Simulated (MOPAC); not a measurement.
**C2H3BrFN (SMILES [H]/N=C(\Br)CF), step by step**

Aim: a geometry optimisation (singlet C2H3BrFN, PM7), then a geometry optimisation (singlet C2H3BrFN, PM7), then a calculation of the kind “saddle” (singlet C2H3BrFN, PM7), then a transition-state search (singlet C2H3BrFN, PM7), then vibrational wavenumbers (singlet C2H3BrFN, PM7), then the intrinsic reaction coordinate (singlet C2H3BrFN, PM7) of C2H3BrFN. 

Program for the calculation: MOPAC 23.2.5.

3 further runs of the same task are left out: 1 that didn't finish, 2 set aside as unsound or not needed.

## Step 1: The system as given

C2H3BrFN has 8 atoms, charge 0, and is taken as a singlet. SMILES: `[H]/N=C(\Br)CF`. The coordinates come from a GFN2-xTB relaxation. This is one conformer, not always the lowest. The run starts from this shape.

Bond lengths: N1–C2 1.233 Å, C2–Br3 1.962 Å, C2–C4 1.496 Å, C4–F5 1.362 Å, N1–H6 1.012 Å, C4–H7 1.098 Å, C4–H8 1.095 Å. Angles: N1–C2–Br3 125.2°, N1–C2–C4 121.7°, Br3–C2–C4 113.0°, C2–C4–F5 112.0°, C2–N1–H6 119.9°, C2–C4–H7 109.3°, C2–C4–H8 109.8°, F5–C4–H7 107.3°, F5–C4–H8 108.3°, H7–C4–H8 110.1°.

## Step 2: A geometry optimisation at PM7 (run 1)

run.mop

```
CYCLES=200 GNORM=0.2 PM7 AUX(PRECISION=6) T=10M THREADS=1
C2H3BrFN

N     -1.189870 +1    -0.250370 +1     0.986120 +1
C     -0.117930 +1     0.109520 +1     0.493890 +1
Br     1.302320 +1     1.065310 +1     1.451470 +1
C      0.241080 +1    -0.203280 +1    -0.924780 +1
F      0.952600 +1     0.802580 +1    -1.505320 +1
H     -1.388270 +1    -0.057290 +1     1.959360 +1
H      0.869350 +1    -1.103850 +1    -0.949490 +1
H     -0.669270 +1    -0.362630 +1    -1.511240 +1
```

Launch:

```bash
$ mopac run.mop
```

run.out:

```text
MOPAC v23.2.5
PM7 CALCULATION RESULTS
[...]
 *  GNORM      - EXIT WHEN GRADIENT NORM DROPS BELOW 0.200
[...]
           Empirical Formula: C2 H3 N Br F  =     8 atoms
      MOLECULAR POINT GROUP   :   C1
[...]
 CYCLE:     1 TIME:   0.008 TIME LEFT: 10.00M  GRAD.:    87.149 HEAT: -26.04957
[...]
 CYCLE:    18 TIME:   0.000 TIME LEFT: 10.00M  GRAD.:     0.175 HEAT: -28.56010
[...]
     SCF FIELD WAS ACHIEVED
[...]
          FINAL HEAT OF FORMATION =        -28.56010 KCAL/MOL =    -119.49545 KJ/MOL
          COSMO AREA              =        117.60 SQUARE ANGSTROMS
          COSMO VOLUME            =        104.80 CUBIC ANGSTROMS
          GRADIENT NORM           =          0.17454          =       0.06171 PER ATOM
          IONIZATION POTENTIAL    =         10.555094 EV
          HOMO LUMO ENERGIES (EV) =        -10.555 -0.245
          NO. OF FILLED LEVELS    =         15
          MOLECULAR WEIGHT        =        139.9548         POINT GROUP:  C1
[...]
                             CARTESIAN COORDINATES
   1    N       -1.175249583    -0.231475519     1.017892338
   2    C       -0.095221940     0.110871288     0.481381009
   3   Br        1.295641223     1.066024488     1.452273746
   4    C        0.248474300    -0.215117631    -0.947523028
   5    F        0.949220738     0.810564630    -1.487638865
   6    H       -1.453192881    -0.068483323     1.966535518
   7    H        0.863717213    -1.150944550    -0.996222620
   8    H       -0.682994991    -0.379606079    -1.552353633
           Empirical Formula: C2 H3 N Br F  =     8 atoms
      MOLECULAR POINT GROUP   :   C1
[...]
 DIPOLE           X         Y         Z       TOTAL
 POINT-CHG.    -1.079    -1.942    -0.504     2.278
 HYBRID         0.268     0.496     0.717     0.912
 SUM           -0.811    -1.446     0.212     1.672
[...]
 * JOB ENDED NORMALLY *
[...]
```

Wall time 0.1 s (1 thread of Arm Neoverse N1, shared host).

Steps, from the record of the run:

```
step  energy from the first frame kept (eV)  largest force (eV/Å)
   0                                 0.0000                2.5957
   1                                -0.0181                2.8127
   2                                -0.0839                0.7877
   3                                -0.0863                1.0842
   4                                -0.0985                0.4181
   5                                -0.0996                0.5616
   6                                -0.1052                0.2255
   7                                -0.1058                0.2828
   8                                -0.1071                0.0799
   9                                -0.1074                0.1292
  10                                -0.1081                0.1117
  11                                -0.1085                0.0479
  12                                -0.1087                0.0265
  13                                -0.1088                0.0254
  14                                -0.1088                0.0194
  15                                -0.1089                0.0100
  16                                -0.1089                0.0056
  17                                -0.1089                0.0041
```

After the run. Bond lengths: N1–C2 1.254 Å, C2–Br3 1.947 Å, C2–C4 1.505 Å, C4–F5 1.355 Å, N1–H6 1.002 Å, C4–H7 1.121 Å, C4–H8 1.123 Å. Angles: N1–C2–Br3 122.4°, N1–C2–C4 122.9°, Br3–C2–C4 114.6°, C2–C4–F5 109.4°, C2–N1–H6 126.9°, C2–C4–H7 110.3°, C2–C4–H8 110.7°, F5–C4–H7 109.3°, F5–C4–H8 109.0°, H7–C4–H8 108.0°.

## Step 3: Base: a geometry optimisation at PM7 (run 2)

job.mop

```
PM7 CHARGE=0 CYCLES=200 GNORM=0.2 AUX(PRECISION=9) THREADS=1
C2H3BrFN charge 0

N     -1.189870 1    -0.250370 1     0.986120 1
C     -0.117930 1     0.109520 1     0.493890 1
Br     1.302320 1     1.065310 1     1.451470 1
C      0.241080 1    -0.203280 1    -0.924780 1
F      0.952600 1     0.802580 1    -1.505320 1
H     -1.388270 1    -0.057290 1     1.959360 1
H      0.869350 1    -1.103850 1    -0.949490 1
H      0.534774 1     1.237153 1    -2.372989 1
```

Launch:

```bash
$ mopac job.mop
```

job.out:

```text
MOPAC v23.2.5
PM7 CALCULATION RESULTS
[...]
 *  GNORM      - EXIT WHEN GRADIENT NORM DROPS BELOW 0.200
[...]
           Empirical Formula: C2 H3 N Br F  =     8 atoms
      MOLECULAR POINT GROUP   :   C1
[...]
 CYCLE:     1 TIME:   0.004 TIME LEFT:  2.00D  GRAD.:   215.134 HEAT:  85.71347
[...]
 CYCLE:   161 TIME:   0.000 TIME LEFT:  2.00D  GRAD.:     0.118 HEAT: -20.86523
[...]
     SCF FIELD WAS ACHIEVED
[...]
          FINAL HEAT OF FORMATION =        -20.86523 KCAL/MOL =     -87.30014 KJ/MOL
          COSMO AREA              =        132.83 SQUARE ANGSTROMS
          COSMO VOLUME            =        116.95 CUBIC ANGSTROMS
          GRADIENT NORM           =          0.11753          =       0.04155 PER ATOM
          IONIZATION POTENTIAL    =          9.389944 EV
          HOMO LUMO ENERGIES (EV) =         -9.390 -0.497
          NO. OF FILLED LEVELS    =         15
          MOLECULAR WEIGHT        =        139.9548         POINT GROUP:  C1
[...]
                             CARTESIAN COORDINATES
   1    N       -1.765112283     0.044105718     0.607618756
   2    C       -0.576194663    -0.185911736     0.547387462
   3   Br        1.874109153     0.716980722     1.481208474
   4    C        0.729723657    -0.228197137     0.331022715
   5    F        0.439811316     1.478603211    -2.399559489
   6    H       -2.527311497    -0.377164166     1.084418051
   7    H        1.227028396    -0.800149494    -0.433804217
   8    H        0.490912425     1.427866364    -1.504899049
           Empirical Formula: C2 H3 N Br F  =     8 atoms
      MOLECULAR POINT GROUP   :   C1
[...]
 DIPOLE           X         Y         Z       TOTAL
 POINT-CHG.    -1.485    -1.428     1.536     2.570
 HYBRID        -0.534    -0.505     0.616     0.959
 SUM           -2.020    -1.933     2.151     3.528
[...]
 * JOB ENDED NORMALLY *
[...]
```

Run time: 0.6 s. Hardware: 1 thread of Arm Neoverse N1, shared host.

The path in brief:

```
step  energy from the first frame kept (eV)  largest force (eV/Å)
   0                                 0.0000                6.1548
   7                                -1.5214                1.5615
  14                                -1.9496                0.7323
  21                                -3.6150                4.0933
  28                                -4.4228                1.4686
  35                                -4.5681                0.1799
  42                                -4.5784                0.1081
  49                                -4.5816                0.0729
  56                                -4.5825                0.0590
  63                                -4.5845                0.0387
  70                                -4.5855                0.0627
  77                                -4.5876                0.1754
  84                                -4.5899                0.0257
  91                                -4.5944                0.2170
  98                                -4.5992                0.0418
 105                                -4.6016                0.0921
 112                                -4.6079                0.1737
 119                                -4.6098                0.0643
 126                                -4.6104                0.0718
 133                                -4.6148                0.2464
 140                                -4.6195                0.3561
 147                                -4.6215                0.0428
 154                                -4.6216                0.0107
 160                                -4.6217                0.0040
```

After the run. Bond lengths: N1–C2 1.212 Å, C2–C4 1.324 Å, Br3–C4 1.878 Å, N1–H6 0.993 Å, C4–H7 1.077 Å, F5–H8 0.898 Å. Angles: N1–C2–C4 168.8°, C2–C4–Br3 119.0°, C2–N1–H6 134.1°, C2–C4–H7 126.0°, Br3–C4–H7 114.9°.

## Step 4: A calculation of the kind “saddle” at PM7 (run 3)

c2h3brfn.mop

```
PM7 XYZ SADDLE THREADS=1 AUX(PRECISION=6)
C2H3BrFN, PM7

N     -1.175250    -0.231476     1.017892
C     -0.095222     0.110871     0.481381
Br     1.295641     1.066024     1.452274
C      0.248474    -0.215118    -0.947523
F      0.949221     0.810565    -1.487639
H     -1.453193    -0.068483     1.966536
H      0.863717    -1.150945    -0.996223
H     -0.682995    -0.379606    -1.552354

N     -1.765112     0.044106     0.607619
C     -0.576195    -0.185912     0.547387
Br     1.874109     0.716981     1.481208
C      0.729724    -0.228197     0.331023
F      0.439811     1.478603    -2.399559
H     -2.527311    -0.377164     1.084418
H      1.227028    -0.800149    -0.433804
H      0.490912     1.427866    -1.504899
```

Launch:

```bash
$ mopac c2h3brfn.mop
```

c2h3brfn.out:

```text
MOPAC v23.2.5
PM7 CALCULATION RESULTS
[...]
           Empirical Formula: C2 H3 N Br F  =     8 atoms
      MOLECULAR POINT GROUP   :   C1
[...]
 GRADIENT NORM       0.109102
[...]
 GRADIENT NORM       4.316268
[...]
 GRADIENT NORM      30.528836
[...]
     SCF FIELD WAS ACHIEVED
[...]
          FINAL HEAT OF FORMATION =         70.25944 KCAL/MOL =     293.96548 KJ/MOL
          COSMO AREA              =        120.26 SQUARE ANGSTROMS
          COSMO VOLUME            =        108.36 CUBIC ANGSTROMS
          GRADIENT NORM           =          5.60977          =       1.98335 PER ATOM
          IONIZATION POTENTIAL    =         10.171458 EV
          HOMO LUMO ENERGIES (EV) =        -10.171 -1.584
          NO. OF FILLED LEVELS    =         15
          MOLECULAR WEIGHT        =        139.9548         POINT GROUP:  C1
[...]
              NET ATOMIC CHARGES AND DIPOLE CONTRIBUTIONS
  ATOM NO.   TYPE          CHARGE      No. of ELECS.   s-Pop       p-Pop       d-Pop
    1          N          -0.421032        5.4210     1.68244     3.73859
    2          C           0.190275        3.8097     1.14098     2.66875
    3         Br          -0.188975        7.1890     1.96913     5.21653     0.00331
    4          C          -0.069163        4.0692     1.32110     2.74807
    5          F          -0.377091        7.3771     1.98032     5.39677
    6          H           0.306573        0.6934     0.69343
    7          H           0.143535        0.8565     0.85646
    8          H           0.415878        0.5841     0.58412
 DIPOLE           X         Y         Z       TOTAL
 POINT-CHG.    -1.507    -2.000    -1.851     3.114
 HYBRID         0.743     0.611     1.672     1.929
 SUM           -0.764    -1.389    -0.180     1.596
[...]
 * JOB ENDED NORMALLY *
[...]
```

Run time: 4.8 s. Hardware: 1 thread of Arm Neoverse N1, shared host.

[end of part 1 of 2]
